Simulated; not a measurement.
Write a Python script for the program, Python API that makes a ladder of methods at one geometry of BrH7OSi3, SMILES [SiH3][SiH2]O[SiH2]Br. Level of theory (for the species named): BLYP, def2-SVP basis, multiplicity 1. The script varies functional: blyp, cam_b3lyp, lda, pbe0, pbe, lc_wpbe.

```xyz
12

Si   -2.4132   -0.2389   -0.5327
Si   -0.5000    0.4853    0.5422
O     0.8103   -0.4235    0.0934
Si    2.4603   -0.3486    0.1321
Br    3.1540    0.9510   -1.5162
H    -2.7017   -1.6603   -0.1948
H    -3.5869    0.5803   -0.1228
H    -2.2651   -0.1325   -2.0103
H    -0.2313    1.9095    0.2157
H    -0.6588    0.3822    2.0163
H     3.0185   -1.7094   -0.0539
H     2.9138    0.2047    1.4311
```

`brh7osi3_methods.py`:
```python
# -*- coding: utf-8 -*-
'''BrH7OSi3 at several levels of theory.'''

from pathlib import Path

import dft as az
import numpy as np


def main():
    geometry_ang = [
        ('Si', (-2.4132, -0.2389, -0.5327)),
        ('Si', (-0.5, 0.4853, 0.5422)),
        ('O', (0.8103, -0.4235, 0.0934)),
        ('Si', (2.4603, -0.3486, 0.1321)),
        ('Br', (3.154, 0.951, -1.5162)),
        ('H', (-2.7017, -1.6603, -0.1948)),
        ('H', (-3.5869, 0.5803, -0.1228)),
        ('H', (-2.2651, -0.1325, -2.0103)),
        ('H', (-0.2313, 1.9095, 0.2157)),
        ('H', (-0.6588, 0.3822, 2.0163)),
        ('H', (3.0185, -1.7094, -0.0539)),
        ('H', (2.9138, 0.2047, 1.4311)),
    ]
    system = az.Crystal.molecule()
    for symbol, xyz in geometry_ang:
        system = system.atom(symbol, xyz)

    job = system.calculation().basis(gaussian='def2-SVP')

    print('functional    E (Ha)        dipole (D)   HOMO (eV)  LUMO (eV)')
    for name in ['blyp', 'cam_b3lyp', 'lda', 'pbe0', 'pbe', 'lc_wpbe']:
        data = job.functional(name).forces().orbitals().run(runs_dir='runs').report
        lines = Path(data['orbitals_path']).read_text().splitlines()
        field_of = lambda key: [line.split('=')[1].strip() for line in lines if line.startswith(key)]
        orbitals = [(27.211386 * float(e), s, float(n)) for e, s, n in zip(field_of('Ene='), field_of('Spin='), field_of('Occup='))]
        homo = max(e for e, _, n in orbitals if n > 0.5)
        lumo = min(e for e, _, n in orbitals if n < 0.5)
        dipole = 4.803205 * np.linalg.norm(data['charge_distribution']['dipole_moment_e_ang'])
        print(f'{name:10s} {data["free_energy_ev"] / 27.211386246:14.6f} {dipole:9.3f} {homo:11.3f} {lumo:10.3f}')


if __name__ == '__main__':
    main()
```

```console
$ python brh7osi3_methods.py
functional    E (Ha)        dipole (D)   HOMO (eV)  LUMO (eV)
blyp         -3521.506576     0.950      -6.787     -0.963
cam_b3lyp    -3521.642120     1.139      -9.519      0.830
lda          -3513.883489     1.045      -7.023     -1.426
pbe0         -3520.781064     1.134      -8.252     -0.368
pbe          -3520.593124     0.999      -6.967     -1.214
lc_wpbe      -3520.856162     1.243     -10.882      1.880
```

Reading the output:
- Total energies depend on the basis set; only differences at equal settings carry meaning.
- The geometry is a force-field or estimated start, not a minimum of this method, and the basis set is short of its limit. A lower total doesn't mark the better method: functionals have no common bound, and MP2 and coupled cluster aren't variational.
- Levels such as HOMO and LUMO are orbital energies: with these approximate functionals they aren't the ionisation energy and electron affinity, and their gap isn't the fundamental gap.
- The whole script took 26 s on 1 thread of AMD EPYC 9R14 (Zen 4) (shared host), peak memory 0.51 GiB.

(A comment or docstring line of the script was reworded after the run, the code is as it ran; lines on the test bed's own set-up are left out of the output.)
